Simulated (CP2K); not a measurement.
**CH7AlFNSi (SMILES [CH3][Al]([NH2])[SiH2]F) at PM6**

What is the vertical ionisation energy of CH7AlFNSi at PM6? 

Program for the calculation: CP2K 2026.2.

3 further runs of the same task are left out: 1 that didn't finish, 2 set aside as unsound or not needed.

## (1) The system as given

The species is CH7AlFNSi (12 atoms), meant as a singlet with charge 0. SMILES: `[CH3][Al]([NH2])[SiH2]F`. The shape comes from a force field and isn't a relaxed structure. This is one conformer, not always the lowest.

Bond lengths: C1–Al2 1.959 Å, Al2–N3 1.878 Å, Al2–Si4 2.371 Å, Si4–F5 1.710 Å, C1–H6 1.098 Å, C1–H7 1.084 Å, C1–H8 1.166 Å, N3–H9 1.045 Å, N3–H10 1.050 Å, Si4–H11 1.497 Å, Si4–H12 1.413 Å. Some angles: C1–Al2–N3 118.6°, C1–Al2–Si4 123.1°, N3–Al2–Si4 118.3°, Al2–Si4–F5 108.3°, Al2–C1–H6 111.1°, Al2–C1–H7 111.5°, Al2–C1–H8 106.1°, Al2–N3–H9 110.1°, Al2–N3–H10 109.4°, Al2–Si4–H11 106.6°.

## (2) Energy and forces at PM6

Input file run.inp:

```
&FORCE_EVAL
 METHOD QUICKSTEP
 &DFT
  # Quickstep
  &QS
   METHOD PM6
   EPS_DEFAULT 1.0E-10
   &SE
    &COULOMB
     CUTOFF [angstrom] 50
     RC_RANGE [angstrom] 0
    &END COULOMB
    &EXCHANGE
     CUTOFF [angstrom] 50
     RC_RANGE [angstrom] 0
    &END EXCHANGE
   &END SE
  &END QS
  &POISSON
   PERIODIC NONE
   POISSON_SOLVER ANALYTIC
  &END POISSON
  # self-consistent field
  &SCF
   SCF_GUESS ATOMIC
   EPS_SCF 1.0E-07
   MAX_SCF 30
   &OT
    MINIMIZER DIIS
    PRECONDITIONER FULL_SINGLE_INVERSE
   &END OT
   &OUTER_SCF
    EPS_SCF 1.0E-07
    MAX_SCF 8
   &END OUTER_SCF
  &END SCF
  # extra output
  &PRINT
   &MOMENTS
    PERIODIC F
    REFERENCE COM
    MAX_MOMENT 1
   &END MOMENTS
   &MO_CUBES
    NLUMO 1
    NHOMO -1
    WRITE_CUBE F
   &END MO_CUBES
   &HIRSHFELD OFF
   &END HIRSHFELD
  &END PRINT
 &END DFT
 &SUBSYS
  # vacuum box
  &CELL
   ABC 14.8 13.5 14.9
   PERIODIC NONE
  &END CELL
  &COORD
   C      5.663200     5.755800     8.894400
   Al     7.380400     6.242800     8.087400
   N      8.947400     5.999300     9.094000
   Si     7.582200     7.085100     5.880400
   F      6.639600     8.507300     5.759500
   H      5.122300     5.033600     8.268700
   H      5.784500     5.429200     9.921200
   H      5.018500     6.727300     8.894200
   H      9.056300     4.992700     9.352300
   H      9.781500     6.243700     8.505000
   H      6.927100     6.085800     4.978800
   H      8.934000     7.330700     5.551800
  &END COORD
 &END SUBSYS
 &PRINT
  &FORCES ON
  &END FORCES
 &END PRINT
&END FORCE_EVAL

&GLOBAL
 PROJECT_NAME run
 RUN_TYPE ENERGY_FORCE
 PRINT_LEVEL MEDIUM
&END GLOBAL
```

The run is started by

```sh
$ OMP_NUM_THREADS=1 cp2k.psmp -i run.inp > run.out 2>&1
```

Output:

```text
CP2K| version string:                                       CP2K version 2026.2
[...]
 GLOBAL| Method name                                                        CP2K
[...]
 GLOBAL| Run type                                                   ENERGY_FORCE
[...]
                             - Atoms:                                         12
[...]
                             - Spherical basis functions:                     37
[...]
 Number of electrons:                                                         30
[...]
     1 OT DIIS     0.80E-01    0.0     0.28815785       -29.9310635013 -2.99E+01
[...]
    22 OT DIIS     0.80E-01    0.0     0.00000006       -36.6410063225 -1.06E-12
  *** SCF run converged in    22 steps ***
  Core-core repulsion energy [eV]:                           1715.31134764510216
  Core Hamiltonian energy [eV]:                             -1646.82459892802171
  Two-electron integral energy [eV]:                        -2131.07847329698643
  Electronic energy [eV]:                                   -2712.36383557651470
  Total energy [eV]:                                         -997.05248793141266
  Atomic reference energy [eV]:                               990.62213136083335
  Heat of formation [kcal/mol]:                              -148.28755702080437
[...]
 SE_DIPOLE| Moment [Debye]         -1.36667657       2.75435493       1.58013199
 SE_DIPOLE| Derivative [a.u.]       0.00000000       0.00000000       0.00000000
 *** WARNING in qs_scf_post_se.F:140 :: Printing of MO cube files not ***
 *** implemented for Semi-Empirical method.                           ***
 ENERGY| Total FORCE_EVAL ( QS ) energy [hartree]            -36.641006322476663
 FORCES| Atomic forces [hartree/bohr]
 FORCES|   Atom     x               y               z               |f|
 FORCES|      1 -1.54492393E-02  2.77729124E-02 -8.00041273E-03   3.27722483E-02
 FORCES|      2  2.54025974E-02  3.28306622E-02 -6.66766833E-02   7.85425008E-02
 FORCES|      3 -1.92892820E-02 -5.97934317E-03 -2.97595154E-02   3.59646730E-02
 FORCES|      4 -5.08307074E-02 -1.55476232E-02  8.39868521E-02   9.93945709E-02
 FORCES|      5  2.23414116E-02 -3.02854360E-02  5.11749533E-03   3.79807196E-02
 FORCES|      6  4.49601786E-03  1.75368494E-03  5.50330931E-03   7.31956289E-03
 FORCES|      7  1.86592875E-04 -2.13931433E-03 -1.07453353E-03   2.40127154E-03
 FORCES|      8  1.70469112E-02 -2.60864226E-02  1.36403706E-03   3.11922943E-02
 FORCES|      9  1.09884030E-03  1.17427683E-02  1.76451305E-03   1.19253328E-02
 FORCES|     10 -6.43578944E-03 -4.66740791E-03  1.04915662E-02   1.31634739E-02
 FORCES|     11  3.60845078E-03  4.05594248E-03  2.37433978E-03   5.92529120E-03
 FORCES|     12  1.78241961E-02  6.54957697E-03 -5.09096785E-03   1.96600325E-02
 FORCES| Sum     4.23272528E-16 -7.00828284E-16 -4.85722573E-16
[...]
```

Wall time 1 s (1 thread of Arm Neoverse N1, shared host); peak memory 0.14 GiB.

## (3) The doublet cation, same level

Input file run.inp:

```
&GLOBAL
    PROJECT run
    RUN_TYPE ENERGY_FORCE
    PRINT_LEVEL MEDIUM
&END GLOBAL

&FORCE_EVAL
    METHOD QUICKSTEP
    &DFT
        CHARGE 1
        MULTIPLICITY 2
        UNRESTRICTED_KOHN_SHAM T
        &QS
            METHOD PM6
            EPS_DEFAULT 1.0E-10
            &SE
                &COULOMB
                    CUTOFF [angstrom] 50
                    RC_RANGE [angstrom] 0
                &END COULOMB
                &EXCHANGE
                    CUTOFF [angstrom] 50
                    RC_RANGE [angstrom] 0
                &END EXCHANGE
            &END SE
        &END QS
        &POISSON
            PERIODIC NONE
            POISSON_SOLVER ANALYTIC
        &END POISSON
        &SCF
            SCF_GUESS ATOMIC
            EPS_SCF 1.0E-07
            MAX_SCF 150
            ADDED_MOS 8
            &DIAGONALIZATION
                ALGORITHM STANDARD
            &END DIAGONALIZATION
            &MIXING
                METHOD DIRECT_P_MIXING
                ALPHA 0.4
            &END MIXING
        &END SCF
        &PRINT
            &MOMENTS
                PERIODIC F
                REFERENCE COM
                MAX_MOMENT 1
            &END MOMENTS
            &MO ON
                ENERGIES T
                OCCUPATION_NUMBERS T
                NDIGITS 6
                &EACH
                    QS_SCF 0
                &END EACH
                ADD_LAST NUMERIC
            &END MO
            &HIRSHFELD OFF
            &END HIRSHFELD
        &END PRINT
    &END DFT
    &SUBSYS
        &CELL
            ABC [angstrom] 14.8 13.5 14.9
            PERIODIC NONE
        &END CELL
        &COORD
            C      5.663200     5.755800     8.894400
            Al     7.380400     6.242800     8.087400
            N      8.947400     5.999300     9.094000
            Si     7.582200     7.085100     5.880400
            F      6.639600     8.507300     5.759500
            H      5.122300     5.033600     8.268700
            H      5.784500     5.429200     9.921200
            H      5.018500     6.727300     8.894200
            H      9.056300     4.992700     9.352300
            H      9.781500     6.243700     8.505000
            H      6.927100     6.085800     4.978800
            H      8.934000     7.330700     5.551800
        &END COORD
    &END SUBSYS
    &PRINT
        &FORCES ON
        &END FORCES
    &END PRINT
&END FORCE_EVAL
```

The run is started by

```sh
$ OMP_NUM_THREADS=1 cp2k.psmp -i run.inp > run.out 2>&1
```

Output:

```text
CP2K| version string:                                       CP2K version 2026.2
[...]
 GLOBAL| Method name                                                        CP2K
[...]
 GLOBAL| Run type                                                   ENERGY_FORCE
[...]
                             - Atoms:                                         12
[...]
                             - Spherical basis functions:                     37
[...]
 Number of electrons:                                                         15
[...]
     1 P_Mix/Diag. 0.40E+00    0.0     0.42961570       -29.7613550357 -2.98E+01
[...]
    29 DIIS/Diag.  0.42E-07    0.0     0.00000006       -36.3197265544 -4.26E-14
  *** SCF run converged in    29 steps ***
  Core-core repulsion energy [eV]:                           1715.31134764510216
  Core Hamiltonian energy [eV]:                             -1609.32486157637709
  Two-electron integral energy [eV]:                        -2188.59301380990837
  Electronic energy [eV]:                                   -2703.62136848133105
  Total energy [eV]:                                         -988.31002083622923
  Atomic reference energy [eV]:                               990.62213136083335
  Heat of formation [kcal/mol]:                                53.31853956969063
[...]
 SE_DIPOLE| Moment [Debye]         -5.99142790       4.94923106      -3.66238301
 SE_DIPOLE| Derivative [a.u.]       0.00000000       0.00000000       0.00000000
 ENERGY| Total FORCE_EVAL ( QS ) energy [hartree]            -36.319726554374071
 FORCES| Atomic forces [hartree/bohr]
 FORCES|   Atom     x               y               z               |f|
 FORCES|      1  4.69062102E-03  3.27440820E-02 -1.14506757E-02   3.50042113E-02
 FORCES|      2 -4.14728131E-02  4.15296030E-02 -7.67754508E-02   9.66393916E-02
 FORCES|      3  1.22887834E-02 -2.77463617E-02 -4.13613478E-02   5.12994725E-02
 FORCES|      4 -4.61477984E-02 -5.70444830E-03  5.99857483E-02   7.58976286E-02
 FORCES|      5  2.72713908E-02 -3.96779763E-02  1.22686095E-02   4.96849005E-02
 FORCES|      6  2.00026474E-03  5.83784492E-04  4.69246736E-03   5.13430748E-03
 FORCES|      7 -2.70437605E-03 -2.80407005E-03  8.86153826E-04   3.99521304E-03
 FORCES|      8  1.35521045E-02 -2.50405051E-02  1.93812310E-03   2.85384434E-02
 FORCES|      9  5.39788113E-03  7.83119530E-03  1.52466891E-02   1.79701494E-02
 FORCES|     10  6.81690195E-03  9.68221692E-03  2.47401927E-02   2.74279531E-02
 FORCES|     11  1.76538788E-03  2.80992693E-03  9.17136539E-03   9.75326749E-03
 FORCES|     12  1.65416521E-02  5.79255278E-03  6.58124867E-04   1.75389010E-02
 FORCES| Sum    -8.32667268E-17  2.08166817E-17 -9.71445147E-17
[...]
```

It took 0.54 s on 1 thread of Arm Neoverse N1, shared host; peak memory 0.14 GiB.

## (4) Outcome

Level: PM6.

| quantity | value |
| --- | --- |
| singlet CH7AlFNSi: total energy | -36.64101 Eh |
| singlet CH7AlFNSi: dipole moment | 3.46 D |
| singlet CH7AlFNSi: heat of formation at this unrelaxed shape | -148.3 kcal/mol |
| singlet CH7AlFNSi: largest force on an atom | 5.111 eV/Å |
| doublet cation: total energy | -36.31973 Eh |
| doublet cation: HOMO energy (highest over α and β) | -14.31 eV |
| doublet cation: LUMO energy (lowest over α and β) | -8.27 eV |
| doublet cation: heat of formation at this unrelaxed shape | 53.3 kcal/mol |
| doublet cation: largest force on an atom | 4.969 eV/Å |
| vertical ionisation energy (to the doublet cation) | 8.742 eV |

What this shows: Removing an electron at fixed nuclei costs 8.74 eV (202 kcal/mol). The largest force (singlet CH7AlFNSi) is 5.11 eV/Å: the shape isn't a stationary point for this species at this level.
